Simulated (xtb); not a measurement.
**C2H8B2ClN (SMILES BNB(Cl)CC) at GFN2-xTB**

We compute a structure relaxation of C2H8B2ClN. 

The results are computed with xtb 6.7.1 later snapshot.

1 further run of the same task is left out (set aside as unsound or not needed).

## 1. The structure to begin with

C2H8B2ClN has 14 atoms, charge 0, and is taken as a singlet. As SMILES, `BNB(Cl)CC`. All atoms were displaced at random from a relaxed shape. The run starts from this shape.

Bond lengths: B1–N2 1.455 Å, N2–B3 1.370 Å, B3–Cl4 1.677 Å, B3–C5 1.675 Å, C5–C6 1.603 Å, B1–H7 1.232 Å, B1–H8 1.215 Å, N2–H9 1.031 Å, C5–H10 1.065 Å, C5–H11 1.150 Å, C6–H12 1.180 Å, C6–H13 1.143 Å, C6–H14 0.941 Å. Some angles: B1–N2–B3 135.4°, N2–B3–Cl4 117.6°, N2–B3–C5 120.0°, Cl4–B3–C5 122.3°, B3–C5–C6 104.8°, B1–N2–H9 112.0°, B3–N2–H9 112.4°, N2–B1–H7 114.9°, N2–B1–H8 120.5°, B3–C5–H10 118.8°.

## 2. A structure relaxation at GFN2-xTB

File detailed.inp:

```
$chrg 0
$spin 0
$opt
   engine=inertial
$end
```

File struc.xyz:

```xyz
14
C2H8B2ClN
B      0.740570    -2.144310    -0.104800
N     -0.501010    -1.520460     0.327610
B     -0.887430    -0.250400     0.665520
Cl    -2.437630    -0.044540     1.271180
C      0.204740     1.014550     0.550830
C     -0.047880     1.643410    -0.901470
H      1.665370    -1.360340    -0.323160
H      0.758920    -3.311890    -0.441780
H     -1.247870    -2.213420     0.483990
H      1.243280     0.805990     0.658790
H     -0.074020     1.774540     1.367660
H      0.612410     2.620990    -0.941300
H      0.338040     0.944590    -1.719960
H     -0.892180     2.037250    -1.033730
```

Run with:

```bash
$ xtb -o normal -I detailed.inp -- struc.xyz > out.txt
```

Log:

```text
* xtb version 6.7.1
   ID    Z sym.   atoms
    1    5 B      1, 3
    2    7 N      2
    3   17 Cl     4
    4    6 C      5, 6
    5    1 H      7-14

           -------------------------------------------------
          |                Calculation Setup                |
           -------------------------------------------------

          program call               : xtb -o normal -I detailed.inp -- struc.xyz
          coordinate file            : struc.xyz
          omp threads                :                     1

           -------------------------------------------------
          |                 G F N 2 - x T B                 |
           -------------------------------------------------

      * Hamiltonian:
        H0-scaling (s, p, d)           1.850000    2.230000    2.230000
        zeta-weighting                 0.500000
      * Dispersion:
        s8                             2.700000
        a1                             0.520000
        a2                             5.000000
        s9                             5.000000
      * Repulsion:
        kExp                           1.500000    1.000000
        rExp                           1.000000
      * Coulomb:
        alpha                          2.000000
        third order                    shell-resolved
        anisotropic                    true
        a3                             3.000000
        a5                             4.000000
        cn-shift                       1.200000
        cn-exp                         4.000000
        max-rad                        5.000000

          ...................................................
          :                      SETUP                      :
          :.................................................:
          :  # basis functions                  38          :
          :  # atomic orbitals                  37          :
          :  # shells                           21          :
          :  # electrons                        34          :
          :  max. iterations                   250          :
          :  Hamiltonian                  GFN2-xTB          :
          :  restarted?                      false          :
          :  GBSA solvation                  false          :
          :  PC potential                    false          :
          :  electronic temp.          300.0000000     K    :
          :  accuracy                    1.0000000          :
          :  -> integral cutoff          0.2500000E+02      :
          :  -> integral neglect         0.1000000E-07      :
          :  -> SCF convergence          0.1000000E-05 Eh   :
          :  -> wf. convergence          0.1000000E-03 e    :
          :  Broyden damping             0.4000000          :
          :  net charge                          0          :
          :  unpaired electrons                  0          :
          ...................................................

 iter      E             dE          RMSdq      gap      omega  full diag
   1    -18.2507088 -0.182507E+02  0.825E+00    5.50       0.0  T
   2    -18.5000013 -0.249293E+00  0.584E+00    2.92       1.0  T
   3    -18.5113618 -0.113604E-01  0.306E+00    3.74       1.0  T
[... 12 lines of this table left out ...]
  16    -18.5421378 -0.157461E-08  0.969E-05    3.76     275.7  T

   *** convergence criteria satisfied after 16 iterations ***

         #    Occupation            Energy/Eh            Energy/eV
      -------------------------------------------------------------
         1        2.0000           -1.0399488             -28.2984
       ...           ...                  ...                  ...
        11        2.0000           -0.4578908             -12.4598
        12        2.0000           -0.4512475             -12.2791
        13        2.0000           -0.4383313             -11.9276
[... 8 lines of this table left out ...]
        22                          0.0292618               0.7963
       ...                                ...                  ...
        37                          0.5691138              15.4864
      -------------------------------------------------------------
                  HL-Gap            0.1381253 Eh            3.7586 eV
             Fermi-level           -0.3285393 Eh           -8.9400 eV

 SCC (total)                   0 d,  0 h,  0 min,  0.007 sec
 SCC setup                      ...        0 min,  0.000 sec (  0.832%)
 Dispersion                     ...        0 min,  0.000 sec (  0.601%)
 classical contributions        ...        0 min,  0.000 sec (  0.116%)
 integral evaluation            ...        0 min,  0.001 sec ( 11.324%)
 iterations                     ...        0 min,  0.004 sec ( 63.342%)
 molecular gradient             ...        0 min,  0.002 sec ( 22.736%)
 printout                       ...        0 min,  0.000 sec (  0.914%)

[... 25 lines left out ...]
          :   grad. convergence         0.1000000E-02 Eh/a0 :
[... 42 lines left out ...]
 * total energy  :   -18.3621236 Eh     change    :  -0.8662156E-02 Eh
[... 17 lines left out ...]
   gradient norm :     0.1261293 Eh/a0  converged?    E=F G=F D=F
[... 32 lines left out ...]
 * total energy  :   -18.3794891 Eh     change    :  -0.3580873E-02 Eh
[... 17 lines left out ...]
   gradient norm :     0.0632802 Eh/a0  converged?    E=F G=F D=F
[... 32 lines left out ...]
 * total energy  :   -18.3811018 Eh     change    :  -0.1231342E-03 Eh
[... 17 lines left out ...]
   gradient norm :     0.0737356 Eh/a0  converged?    E=F G=F D=F
[... 33 lines left out ...]
 * total energy  :   -18.3821391 Eh     change    :  -0.4454673E-03 Eh
[... 18 lines left out ...]
   gradient norm :     0.0650892 Eh/a0  converged?    E=F G=F D=F
[... 34 lines left out ...]
 * total energy  :   -18.3839225 Eh     change    :  -0.6804496E-03 Eh
[... 18 lines left out ...]
   gradient norm :     0.0493842 Eh/a0  converged?    E=F G=F D=F
[... 36 lines left out ...]
 * total energy  :   -18.3862578 Eh     change    :  -0.7745717E-03 Eh
[... 19 lines left out ...]
   gradient norm :     0.0293672 Eh/a0  converged?    E=F G=F D=F
[... 36 lines left out ...]
 * total energy  :   -18.3877592 Eh     change    :  -0.3353776E-03 Eh
[... 20 lines left out ...]
   gradient norm :     0.0380233 Eh/a0  converged?    E=F G=F D=F
[... 34 lines left out ...]
 * total energy  :   -18.3885979 Eh     change    :  -0.3457954E-03 Eh
[... 18 lines left out ...]
   gradient norm :     0.0325252 Eh/a0  converged?    E=F G=F D=F
[... 35 lines left out ...]
 * total energy  :   -18.3897203 Eh     change    :  -0.3359463E-03 Eh
[... 19 lines left out ...]
   gradient norm :     0.0114481 Eh/a0  converged?    E=F G=F D=F
[... 31 lines left out ...]
 * total energy  :   -18.3898899 Eh     change    :  -0.6960203E-05 Eh
[... 15 lines left out ...]
   gradient norm :     0.0156861 Eh/a0  converged?    E=F G=F D=T
[... 30 lines left out ...]
 * total energy  :   -18.3899464 Eh     change    :  -0.2375451E-04 Eh
[... 17 lines left out ...]
   gradient norm :     0.0129066 Eh/a0  converged?    E=F G=F D=F
[... 32 lines left out ...]
 * total energy  :   -18.3900336 Eh     change    :  -0.3170521E-04 Eh
[... 17 lines left out ...]
   gradient norm :     0.0087233 Eh/a0  converged?    E=F G=F D=F
[... 34 lines left out ...]
 * total energy  :   -18.3901265 Eh     change    :  -0.2808363E-04 Eh
[... 18 lines left out ...]
   gradient norm :     0.0065690 Eh/a0  converged?    E=F G=F D=F
[... 36 lines left out ...]
 * total energy  :   -18.3901883 Eh     change    :  -0.1932752E-04 Eh
[... 19 lines left out ...]
   gradient norm :     0.0074815 Eh/a0  converged?    E=F G=F D=F
[... 35 lines left out ...]
 * total energy  :   -18.3902465 Eh     change    :  -0.1805858E-04 Eh
[... 17 lines left out ...]
   gradient norm :     0.0053407 Eh/a0  converged?    E=F G=F D=F
[... 32 lines left out ...]
 * total energy  :   -18.3902917 Eh     change    :  -0.1267230E-04 Eh
[... 16 lines left out ...]
   gradient norm :     0.0047884 Eh/a0  converged?    E=F G=F D=F
[... 31 lines left out ...]
 * total energy  :   -18.3903308 Eh     change    :  -0.1480048E-04 Eh
[... 18 lines left out ...]
   gradient norm :     0.0047002 Eh/a0  converged?    E=F G=F D=F
[... 34 lines left out ...]
 * total energy  :   -18.3903864 Eh     change    :  -0.1745928E-04 Eh
[... 18 lines left out ...]
   gradient norm :     0.0027710 Eh/a0  converged?    E=F G=F D=F
[... 32 lines left out ...]
 * total energy  :   -18.3904089 Eh     change    :  -0.6887797E-05 Eh
[... 17 lines left out ...]
   gradient norm :     0.0027954 Eh/a0  converged?    E=F G=F D=F
[... 32 lines left out ...]
 * total energy  :   -18.3904248 Eh     change    :  -0.5877092E-06 Eh
[... 15 lines left out ...]
   gradient norm :     0.0019206 Eh/a0  converged?    E=T G=F D=T
[... 29 lines left out ...]
 * total energy  :   -18.3904285 Eh     change    :  -0.1382334E-05 Eh
[... 16 lines left out ...]
   gradient norm :     0.0012585 Eh/a0  converged?    E=T G=F D=F
[... 30 lines left out ...]
 * total energy  :   -18.3904322 Eh     change    :  -0.1168714E-05 Eh
[... 16 lines left out ...]
   gradient norm :     0.0011273 Eh/a0  converged?    E=T G=F D=F
[... 19 lines left out ...]
   *** GEOMETRY OPTIMIZATION CONVERGED AFTER 67 CYCLES ***
[... 61 lines left out ...]
          |                Final Singlepoint                |
[... 30 lines left out ...]
   *** convergence criteria satisfied after 3 iterations ***
[... 25 lines left out ...]
         :::::::::::::::::::::::::::::::::::::::::::::::::::::
         ::                     SUMMARY                     ::
         :::::::::::::::::::::::::::::::::::::::::::::::::::::
         :: total energy             -18.390434669368 Eh    ::
         :: gradient norm              0.000982861137 Eh/a0 ::
         :: HOMO-LUMO gap              4.046875858226 eV    ::
         ::.................................................::
         :: SCC energy               -18.584312156909 Eh    ::
         :: -> isotropic ES            0.057136948066 Eh    ::
         :: -> anisotropic ES          0.006421805540 Eh    ::
         :: -> anisotropic XC          0.004121463388 Eh    ::
         :: -> dispersion             -0.008458871949 Eh    ::
         :: repulsion energy           0.193877487542 Eh    ::
         :: add. restraining           0.000000000000 Eh    ::
         :: total charge              -0.000000000000 e     ::
         :::::::::::::::::::::::::::::::::::::::::::::::::::::

           -------------------------------------------------
          |                Property Printout                |
           -------------------------------------------------

    * Orbital Energies and Occupations

         #    Occupation            Energy/Eh            Energy/eV
      -------------------------------------------------------------
         1        2.0000           -1.0380124             -28.2458
       ...           ...                  ...                  ...
         5        2.0000           -0.5398914             -14.6912
         6        2.0000           -0.5343672             -14.5409
         7        2.0000           -0.5048102             -13.7366
[... 20 lines of this table left out ...]
        28                          0.1682343               4.5779
       ...                                ...                  ...
        37                          0.5277963              14.3621
      -------------------------------------------------------------
                  HL-Gap            0.1487200 Eh            4.0469 eV
             Fermi-level           -0.3293879 Eh           -8.9631 eV

     #   Z          covCN         q      C6AA      α(0)
     1   5          2.722     0.248    17.706     7.051
     2   7          2.565    -0.279    27.219     7.748
     3   5          2.565     0.361    17.002     7.051
[... 10 lines of this table left out ...]
    14   1          0.925     0.037     2.493     2.469

 Mol. C6AA /au·bohr⁶  :       2206.553646
 Mol. C8AA /au·bohr⁸  :      58732.288655
 Mol. α(0) /au        :         72.598556

Wiberg/Mayer (AO) data.
largest (>0.10) Wiberg bond orders for each atom

 ---------------------------------------------------------------------------
     #   Z sym  total        # sym  WBO       # sym  WBO       # sym  WBO
 ---------------------------------------------------------------------------
     1   5      3.316 --     2      1.287     8      0.976     7      0.974
     2   7      3.523 --     1      1.287     3      1.232     9      0.939
     3   5      3.378 --     2      1.232     4      1.031     5      1.012
     4  17      1.129 --     3      1.031
     5   6      3.989 --     3      1.012     6      0.994    11      0.972
                            10      0.971
     6   6      3.996 --     5      0.994    13      0.990    14      0.989
                            12      0.986
     7   1      0.992 --     1      0.974
     8   1      0.991 --     1      0.976
     9   1      0.968 --     2      0.939
[... 4 lines of this table left out ...]
    14   1      0.999 --     6      0.989
 ---------------------------------------------------------------------------

Topologies differ in total number of bonds
Writing topology from bond orders to xtbtopo.mol

molecular dipole:
                 x           y           z       tot (Debye)
 q only:        0.537      -0.220      -0.245
   full:        0.321      -0.220      -0.178       1.087
molecular quadrupole (traceless):
                xx          xy          yy          xz          yz          zz
 q only:       -4.827       2.459       3.670       3.592      -1.230       1.157
  q+dip:       -5.324       4.560       5.374       3.700      -0.989      -0.051
   full:       -5.698       3.920       3.624       4.381      -1.725       2.075

           -------------------------------------------------
          |                Geometry Summary                 |
           -------------------------------------------------

      molecular mass/u    :      103.1666947
   center of mass at/Å    :       -0.8634099      -0.1226746       0.4759409
  moments of inertia/u·Å² :        0.1767036E+03   0.2148362E+03   0.3603312E+03
rotational constants/cm⁻¹ :        0.9540060E-01   0.7846737E-01   0.4678372E-01

 * 13 selected distances

     #   Z          #   Z                                           value/Å
     1   5          2   7                                         1.4085539
     2   7          3   5                                         1.4183727
     3   5          4  17                                         1.7339150 (max)
     3   5          5   6                                         1.5895018
     5   6          6   6                                         1.5380499
     1   5          7   1                                         1.1671987
     1   5          8   1                                         1.1704981
     2   7          9   1                                         1.0132636 (min)
     5   6         10   1                                         1.0897457
     5   6         11   1                                         1.0923841
     6   6         12   1                                         1.0878807
     6   6         13   1                                         1.0874151
     6   6         14   1                                         1.0875137

 * 7 distinct bonds (by element types)

   Z      Z             #   av. dist./Å        max./Å        min./Å
   1 H    5 B           2     1.1688484     1.1704981     1.1671987
   1 H    6 C           5     1.0889879     1.0923841     1.0874151
   5 B    6 C           1     1.5895018     1.5895018     1.5895018
   6 C    6 C           1     1.5380499     1.5380499     1.5380499
   1 H    7 N           1     1.0132636     1.0132636     1.0132636
   5 B    7 N           2     1.4134633     1.4183727     1.4085539
   5 B   17 Cl          1     1.7339150     1.7339150     1.7339150

optimized geometry written to: xtbopt.xyz

           -------------------------------------------------
          | TOTAL ENERGY              -18.390434669368 Eh   |
          | GRADIENT NORM               0.000982861137 Eh/α |
          | HOMO-LUMO GAP               4.046875858226 eV   |
           -------------------------------------------------

------------------------------------------------------------------------
------------------------------------------------------------------------
 total:
 * wall-time:     0 d,  0 h,  0 min,  0.278 sec
 *  cpu-time:     0 d,  0 h,  0 min,  0.278 sec
 * ratio c/w:     1.000 speedup
 SCF:
 * wall-time:     0 d,  0 h,  0 min,  0.007 sec
 *  cpu-time:     0 d,  0 h,  0 min,  0.007 sec
 * ratio c/w:     1.000 speedup
 ANC optimizer:
 * wall-time:     0 d,  0 h,  0 min,  0.266 sec
 *  cpu-time:     0 d,  0 h,  0 min,  0.266 sec
 * ratio c/w:     1.000 speedup
```

Standard error:

```text
normal termination of xtb
```

It also wrote xtbopt.xyz:

```text
14
 energy: -18.390434669368 gnorm: 0.000982861137 xtb: 6.7.1
B            0.72892833609100       -2.10770034152132       -0.16235167679253
N           -0.47121719346297       -1.56295153066913        0.33456194841107
B           -0.81191602489355       -0.22968493524461        0.67822649870557
Cl          -2.42450565869321        0.02316658176271        1.26310381177496
C            0.15275562234225        1.02430286402847        0.52512933903758
C            0.02034406316026        1.68230022896668       -0.85874337931838
H            1.65511236870690       -1.41483854135748       -0.31880672157695
H            0.76887811836964       -3.25177962268374       -0.40638471164868
H           -1.22566468839716       -2.22714134585729        0.46248314936275
H            1.19526480667598        0.73966629670444        0.66549380525491
H           -0.07948774175143        1.78354544059265        1.27540702836977
H            0.66292763949920        2.55791240315314       -0.92098368417305
H            0.30926709568819        0.98306448843989       -1.63980945937863
H           -1.00537674333511        1.99609801368559       -1.03794594802839
```

Wall time 0.29 s (1 thread of Arm Neoverse V2, shared host).

Steps, from the record of the run:

```
step  energy from the first frame kept (eV)
   0                                 0.0000
   3                                -0.6547
   6                                -0.9564
   9                                -0.9634
  12                                -0.9993
  15                                -1.0543
  18                                -1.1153
  21                                -1.1441
  24                                -1.1716
  27                                -1.1963
  30                                -1.1963
  33                                -1.1982
  36                                -1.2008
  39                                -1.2030
  42                                -1.2047
  45                                -1.2062
  48                                -1.2072
  51                                -1.2085
  54                                -1.2098
  57                                -1.2104
  60                                -1.2106
  63                                -1.2107
  66                                -1.2108
  67                                -1.2108
```

After the run. Bond lengths: B1–N2 1.409 Å, N2–B3 1.418 Å, B3–Cl4 1.734 Å, B3–C5 1.590 Å, C5–C6 1.538 Å, B1–H7 1.167 Å, B1–H8 1.170 Å, N2–H9 1.013 Å, C5–H10 1.090 Å, C5–H11 1.092 Å, C6–H12 1.088 Å, C6–H13 1.087 Å, C6–H14 1.088 Å. Some angles: B1–N2–B3 130.8°, N2–B3–Cl4 116.2°, N2–B3–C5 124.9°, Cl4–B3–C5 118.8°, B3–C5–C6 111.8°, B1–N2–H9 115.2°, B3–N2–H9 114.0°, N2–B1–H7 119.6°, N2–B1–H8 118.7°, B3–C5–H10 111.2°.

## 3. Outcome

At GFN2-xTB:

```
                      quantity          value
       total energy at the end   -18.39043 Eh
                 dipole moment         1.09 D
                   HOMO energy      -10.99 eV
                   LUMO energy       -6.94 eV
                 HOMO–LUMO gap        4.05 eV
             dispersion energy  -22.21 kJ/mol
mean polarisability (D4 model)     72.6 bohr³
```

At the final geometry: Bond lengths: B1–N2 1.409 Å, N2–B3 1.418 Å, B3–Cl4 1.734 Å, B3–C5 1.590 Å, C5–C6 1.538 Å, B1–H7 1.167 Å, B1–H8 1.170 Å, N2–H9 1.013 Å, C5–H10 1.090 Å, C5–H11 1.092 Å, C6–H12 1.088 Å, C6–H13 1.087 Å, C6–H14 1.088 Å. Some angles: B1–N2–B3 130.8°, N2–B3–Cl4 116.2°, N2–B3–C5 124.9°, Cl4–B3–C5 118.8°, B3–C5–C6 111.8°, B1–N2–H9 115.2°, B3–N2–H9 114.0°, N2–B1–H7 119.6°, N2–B1–H8 118.7°, B3–C5–H10 111.2°. The optimisation took 67 steps and changed the energy by -1.211 eV. Mulliken charges run from -0.28 on Cl4 to +0.36 on B3.
